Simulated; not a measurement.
# WF4: properties of a relaxed candidate, part 4 of 4

Aim: for this structure of WF4, see whether it has a gap, which orbitals make up the states near it and how charge is shared, tighten the relaxation, compute its phonons and get the carriers' masses.

DFT PBE, scalar-relativistic, plane waves, PAW.

### Step 6. Phonon dispersion

Input file input.yaml:

```yaml
crystal:
  lattice:
    - [3.4905609536, 0.0, 0.0]
    - [0.0, 3.4905609536, 0.0]
    - [0.0, 0.0, 5.9511898384]
  atoms:
    - { symbol: W, position: [0.0, 0.0, 0.0], spin: 1.17 }
    - { symbol: F, position: [0.5, 0.0, 0.1943215653] }
    - { symbol: F, position: [0.0, 0.5, 0.8056784347] }
    - { symbol: F, position: [0.5, 0.0, 0.8056784347] }
    - { symbol: F, position: [0.0, 0.5, 0.1943215653] }
basis:
  ecutwfc: 420
kpoints:
  mp_grid: { grid: [8, 8, 6] }
hamiltonian:
  xc: pbe
scf:
  occupations: { method: gaussian, width: 0.02 }
output:
  eigenvalues: true
  populations: true
magnetization:
  spin_polarized: true
phonons:
  method: dfpt
  dielectric: true
  rigid_motions: translations
  eigenvectors: true
  qmesh: [2, 2, 1]
  temperatures: { t_max: 1000, t_step: 100 }
  qpath:
    path:
      - [[0.0, 0.0, 0.0], [0.0, 0.5, 0.0], [0.5, 0.5, 0.0], [0.0, 0.0, 0.0], [0.0, 0.0, 0.5], [0.0, 0.5, 0.5], [0.5, 0.5, 0.5], [0.0, 0.0, 0.5]]
      - [[0.0, 0.5, 0.0], [0.0, 0.5, 0.5]]
      - [[0.5, 0.5, 0.0], [0.5, 0.5, 0.5]]
    npoints: 8
```

Command:

```bash
$ dft run input.yaml --threads 1 --pin off --max-ram 2048MiB --backend cpu --events-out ev --progress --plain --runs-dir out
```

Standard output:

```text
Warning: phonons: the dynamical matrix that this run interpolates holds no multipole term above the dipole-dipole one, and a site of this crystal is no centre of inversion, so its interpolated transverse optical and acoustic branches and sound speeds can stay off near Gamma, and the density of states and the thermodynamics with them. What a run solves at a wave vector of phonons.qpoints, Gamma apart, where the deck admits one, is free of this, and under fd what a larger phonons.supercell samples
Warning: RAYON_NUM_THREADS=1 ignored (pool sized by the plan → 1); use --threads N
Engine: dft, aarch64-unknown-linux-gnu
Pseudopotentials: kind: paw
Pseudopotential: W, paw, valence charge 14, recommended cutoff 420 eV (normal), W.paw
Pseudopotential: F, paw, valence charge 7, recommended cutoff 420 eV (normal), F.paw
Functional definition: PBE
  parameter kappa = 0.804
  parameter beta = 0.06672455060314922
  exchange = pbe_x(kappa = kappa, mu = beta*pi^2/3)
  correlation = pbe_c(beta = beta)
Crystal: 5 atoms, lattice volume = 72.509 Å³
Basis set: ecut = 420 eV, 1415 PW (Γ), exchange–correlation on 48×48×80 points (8 copies of the dense FFT grid, shifted against one another)
Bands: 27, of which v1, the nominal top of the filled ones, is band 21 counted from 1 (20 counted from 0)
Symmetry: 16 space group operations
Space group: P4/mmm (ITA 123), of the structure as read, at distance tolerance 4.2e-5 Å
Magnetic group: BNS 123.339 (UNI 999), of the structure as read, at distance tolerance 4.2e-5 Å
k-points: 60 of 384
Non-local potential: W, projectors of the file, l = 0: 3, l = 1: 2, l = 2: 2, l = 3: 1
Non-local potential: F, projectors of the file, l = 0: 2, l = 1: 2, l = 2: 1
PAW form: soft (Blöchl's): semilocal exchange-correlation on the pseudo side does not see the compensation charge
PAW one-centre angular grid: W, 590 points (default); XC on 64 Gauss nodes
PAW one-centre angular grid: F, 110 points (default); XC on 64 Gauss nodes
Initial density: superposition of atomic densities (chi_scale 0.1, normalization cell, long waves kept (reshape's long-wave potential 0.18 eV rms))
Starting moments: Σ|m| = 1.17 μB on 1 of 5 sites
Initial wavefunctions: pseudopotential atomic-orbital guess
Functional: x = pbe(κ = 0.804, μ = 0.2195149727645171), c = pbe(β = 0.06672455060314922)
SCF 1 converged in 9 iterations: F = -13618.140810 eV  dr2 = 1.00e-10
a single point of the input's cell can leave the moments in the input for a lower state (scf.lower_state_search): this run first made a single point of its cell. This run's own SCFs start from the density of the state that the single point found, with the moments in the input. The single point stayed on the moments in the input.
k-points: 196 of 384 (irreducible under 1 space group operation, time reversal used)
Initial density: read from a saved state, or passed on in memory by an earlier SCF of this step, an earlier step, the calling program or the single point that the run made first
Stability of the state it starts from, as read at its close in the collinear treatment: not read negative (Ritz values of 1 − χ₀K, real part plus size of imaginary part, from 0.79 to 0.92, by its mixing steps under the symmetry group of the SCF that read it); its run was given moments
Starting moments: Σ|m| = 1.17 μB on 1 of 5 sites; this step starts from the density that it was given
iter 1 solved again at ethr=3.70e-8 eV; its pass at ethr=3.10e-3 eV (dr2=1.55e-5 eV) is discarded
SCF iter   1: F=—  HF=-13618.140810 eV  |F-HF|=—  |Δ(HF+E_count)|=         —  Δρ=8.07e-7 (↑8.07e-7 ↓6.44e-7)  dr2=2.41e-10  dr2_m=2.55e-10  M=2.000 μB ∫|m|=2.040 μB  β_m=0.65  ethr=3.70e-8  ⟨swp⟩=4.2  Hψ=80385  notcnv=0
eigensolver tolerance schedule: the retry pair's looser diagonalisation over-reported the residual by 64551.72 of it (diagonalisation noise at 3.35 of the residual, at the tolerance the schedule requests for it); recorded, not acted on — ethr = c·dr2/N_el stays at c = 1.0e-1
preconditioner: auto → none  [insulator: Δε(μ)=0.841 eV  Ē_g=14.539 eV  σ=0.020 eV  W_gap=1.00  n_scr=16 (ndim 8)  ℏωp=25.4 eV  f_vac=0.298  D(μ)=0.00/eV (n_scr^D=0)  ε∞_Penn≈4.1]
SCF iter   2: F=—  HF=-13618.140810 eV  |F-HF|=—  |Δ(HF+E_count)|=   3.99e-7  Δρ=3.53e-7 (↑2.39e-7 ↓3.53e-7)  dr2=6.82e-11  dr2_m=4.10e-11  M=2.000 μB ∫|m|=2.040 μB  β_m=0.49  ethr=1.00e-12  ⟨swp⟩=4.0  Hψ=29563  notcnv=0
SCF iter   3: F=-13618.140810 eV  HF=-13618.140810 eV  |F-HF|=1.64e-11  |Δ(HF+E_count)|=  1.82e-12  Δρ=2.46e-7 (↑2.46e-7 ↓9.59e-8)  dr2=2.59e-11  dr2_m=1.66e-11  M=2.000 μB ∫|m|=2.040 μB  ethr=1.00e-12  ⟨swp⟩=5.7  Hψ=52997  notcnv=0
SCF 2 converged in 3 iterations: F = -13618.140810 eV  dr2 = 2.59e-11
DFPT response loops at Γ: preconditioner auto → none (the input reference at scf.mixing.eps_inf says where Resta's filter doesn't serve); β = 0.30; Broyden in place of MSR1
the run's response loops start from zero, take more passes and end by a threshold: the memory limit or budget leaves too little room for the subspace of the ground state's own states beside the solves, or none could be made (phonons.method)
WARN: field response: ε∞, Z* and everything formed from them stand on the 8×8×6 k-mesh, whose period is 22.70 times the interband length at k = (-0.5000, -0.5000, -0.5000) (spin ↑), direct gap 1.325 eV, 14 or more, which is no proof that they serve; for the points inside a basis there was no room: the run's memory limit does not hold the making of the basis
```

Run time: 14 min. Hardware: 1 thread of Arm Neoverse N1, shared host.

The run hit its time limit, so its numbers aren't used.

### Step 7. Linear response at Γ

Edit input.yaml of step 6 so:

```diff
@@ -29,9 +29 @@
   eigenvectors: true
-  qmesh: [2, 2, 1]
-  temperatures: { t_max: 1000, t_step: 100 }
-  qpath:
-    path:
-      - [[0.0, 0.0, 0.0], [0.0, 0.5, 0.0], [0.5, 0.5, 0.0], [0.0, 0.0, 0.0], [0.0, 0.0, 0.5], [0.0, 0.5, 0.5], [0.5, 0.5, 0.5], [0.0, 0.0, 0.5]]
-      - [[0.0, 0.5, 0.0], [0.0, 0.5, 0.5]]
-      - [[0.5, 0.5, 0.0], [0.5, 0.5, 0.5]]
-    npoints: 8
```

Command:

```bash
$ dft run input.yaml --threads 1 --pin off --max-ram 2048MiB --backend cpu --events-out ev --progress --plain --runs-dir out
```

Standard output:

```text
Warning: RAYON_NUM_THREADS=1 ignored (pool sized by the plan → 1); use --threads N
[... 9 set-up lines as earlier in the session ...]
Crystal: 5 atoms, lattice volume = 72.509 Å³
Basis set: ecut = 420 eV, 1415 PW (Γ), exchange–correlation on 48×48×80 points (8 copies of the dense FFT grid, shifted against one another)
Bands: 27, of which v1, the nominal top of the filled ones, is band 21 counted from 1 (20 counted from 0)
[... 2 set-up lines as earlier in the session ...]
Magnetic group: BNS 123.339 (UNI 999), of the structure as read, at distance tolerance 4.2e-5 Å
k-points: 60 of 384
[... 6 set-up lines as earlier in the session ...]
Starting moments: Σ|m| = 1.17 μB on 1 of 5 sites
[... 2 set-up lines as earlier in the session ...]
SCF 1 converged in 9 iterations: F = -13618.140810 eV  dr2 = 1.00e-10
a single point of the input's cell can leave the moments in the input for a lower state (scf.lower_state_search): this run first made a single point of its cell. This run's own SCFs start from the density of the state that the single point found, with the moments in the input. The single point stayed on the moments in the input.
k-points: 196 of 384 (irreducible under 1 space group operation, time reversal used)
[... 1 set-up line as earlier in the session ...]
Stability of the state it starts from, as read at its close in the collinear treatment: not read negative (Ritz values of 1 − χ₀K, real part plus size of imaginary part, from 0.79 to 0.92, by its mixing steps under the symmetry group of the SCF that read it); its run was given moments
Starting moments: Σ|m| = 1.17 μB on 1 of 5 sites; this step starts from the density that it was given
iter 1 solved again at ethr=3.70e-8 eV; its pass at ethr=3.10e-3 eV (dr2=1.55e-5 eV) is discarded
SCF iter   1: F=—  HF=-13618.140810 eV  |F-HF|=—  |Δ(HF+E_count)|=         —  Δρ=8.07e-7 (↑8.07e-7 ↓6.44e-7)  dr2=2.41e-10  dr2_m=2.55e-10  M=2.000 μB ∫|m|=2.040 μB  β_m=0.65  ethr=3.70e-8  ⟨swp⟩=4.2  Hψ=80385  notcnv=0
eigensolver tolerance schedule: the retry pair's looser diagonalisation over-reported the residual by 64551.72 of it (diagonalisation noise at 3.35 of the residual, at the tolerance the schedule requests for it); recorded, not acted on — ethr = c·dr2/N_el stays at c = 1.0e-1
preconditioner: auto → none  [insulator: Δε(μ)=0.841 eV  Ē_g=14.539 eV  σ=0.020 eV  W_gap=1.00  n_scr=16 (ndim 8)  ℏωp=25.4 eV  f_vac=0.298  D(μ)=0.00/eV (n_scr^D=0)  ε∞_Penn≈4.1]
SCF iter   2: F=—  HF=-13618.140810 eV  |F-HF|=—  |Δ(HF+E_count)|=   3.99e-7  Δρ=3.53e-7 (↑2.39e-7 ↓3.53e-7)  dr2=6.82e-11  dr2_m=4.10e-11  M=2.000 μB ∫|m|=2.040 μB  β_m=0.49  ethr=1.00e-12  ⟨swp⟩=4.0  Hψ=29563  notcnv=0
SCF iter   3: F=-13618.140810 eV  HF=-13618.140810 eV  |F-HF|=1.64e-11  |Δ(HF+E_count)|=  1.82e-12  Δρ=2.46e-7 (↑2.46e-7 ↓9.59e-8)  dr2=2.59e-11  dr2_m=1.66e-11  M=2.000 μB ∫|m|=2.040 μB  ethr=1.00e-12  ⟨swp⟩=5.7  Hψ=52997  notcnv=0
SCF 2 converged in 3 iterations: F = -13618.140810 eV  dr2 = 2.59e-11
DFPT response loops at Γ: preconditioner auto → none (the input reference at scf.mixing.eps_inf says where Resta's filter doesn't serve); β = 0.30; Broyden in place of MSR1
the run's response loops start from zero, take more passes and end by a threshold: the memory limit or budget leaves too little room for the subspace of the ground state's own states beside the solves, or none could be made (phonons.method)
WARN: field response: ε∞, Z* and everything formed from them stand on the 8×8×6 k-mesh, whose period is 22.70 times the interband length at k = (-0.5000, -0.5000, -0.5000) (spin ↑), direct gap 1.325 eV, 14 or more, which is no proof that they serve; for the points inside a basis there was no room: the run's memory limit does not hold the making of the basis
```

Wall time 4.6 min (1 thread of Arm Neoverse N1, shared host).

Time ran out before the run ended; nothing from it is used below.

### Step 8. Seeking the band edges over the whole zone

Input file input.yaml:

```yaml
crystal:
  lattice:
    - [3.4906057142, 0.0, 0.0]
    - [0.0, 3.4906057142, 0.0]
    - [0.0, 0.0, 5.892742795]
  atoms:
    - { symbol: W, position: [0.0, 0.0, 0.0], spin: 1.17 }
    - { symbol: F, position: [0.5, 0.0, 0.1962336557] }
    - { symbol: F, position: [0.0, 0.5, 0.8037663443] }
    - { symbol: F, position: [0.5, 0.0, 0.8037663443] }
    - { symbol: F, position: [0.0, 0.5, 0.1962336557] }
basis:
  ecutwfc: 420
kpoints:
  mp_grid: { grid: [8, 8, 6] }
  band_path: { path: [VBM, CBM], npoints: 2 }
hamiltonian:
  xc: pbe
scf:
  occupations: { method: gaussian, width: 0.02 }
output:
  forces: false
  stress: false
  eigenvalues: true
  populations: true
magnetization:
  spin_polarized: true
checkpoint:
  read: start.run
  write: ck
  compress: false
  write_wavefunctions: false
  write_every: 100000
```

Command:

```bash
$ dft run input.yaml --threads 1 --pin off --max-ram 2048MiB --backend cpu --events-out ev --progress --plain --runs-dir out
```

Standard output (excerpt; [...] marks lines left out):

```text
[...]
SCF converged after 2 iterations
Magnetization: 2.0000 μB (22.0000 up, 20.0000 down)
Absolute magnetization: 2.0449 μB (∫|ρ↑−ρ↓|, with the PAW one-centre terms)
Spin contamination: 0.0050 ħ² per cell (⟨S²⟩ above its minimum at these occupations)
[...]
Free energy (F): -13618.141038 eV
[...]
E sigma→0 (E₀):  -13618.141038 eV
Fermi energy:    6.288889 eV
[...]
--- Band table (eV; the first three rows and the last of 120) ---
[... band rows left out ...]
[...]
--- Löwdin populations: 5 sites ---
  site symbol       q [e]    m [muB]
     0      W     12.1687     1.8267
     1      F      7.4168     0.0341
     2      F      7.4168     0.0341
     3      F      7.4168     0.0341
     4      F      7.4168     0.0341
  spilling = 0.003908 (of n_electrons = 42.000000)
```

Run time: 40 s. Hardware: 1 thread of Arm Neoverse N1, shared host; peak memory 0.52 GiB.

### Step 9. Summary of results

What follows sums up all 4 parts.

| quantity | value |
| --- | --- |
| gap | 0.84 eV, indirect on the path |
| Bader charges | W +2.59, F -0.65 e |

**Reading.** The gap is 0.84 eV, with the valence top at A and the conduction bottom at X on the path. Of the projected weight, the top eV of the valence band is W 5d (82 %), and the lowest eV of the conduction band W 5d (86 %). Bader charges of up to 2.6 e point to polar bonding. The two spin channels have gaps of 1.32 and 4.34 eV. These runs have no spin-orbit coupling; with W it would split and shift bands. Layers here are held mostly by dispersion, which this level lacks, so their spacing and the stiffness across them are unreliable there. Other magnetic orders were not searched.
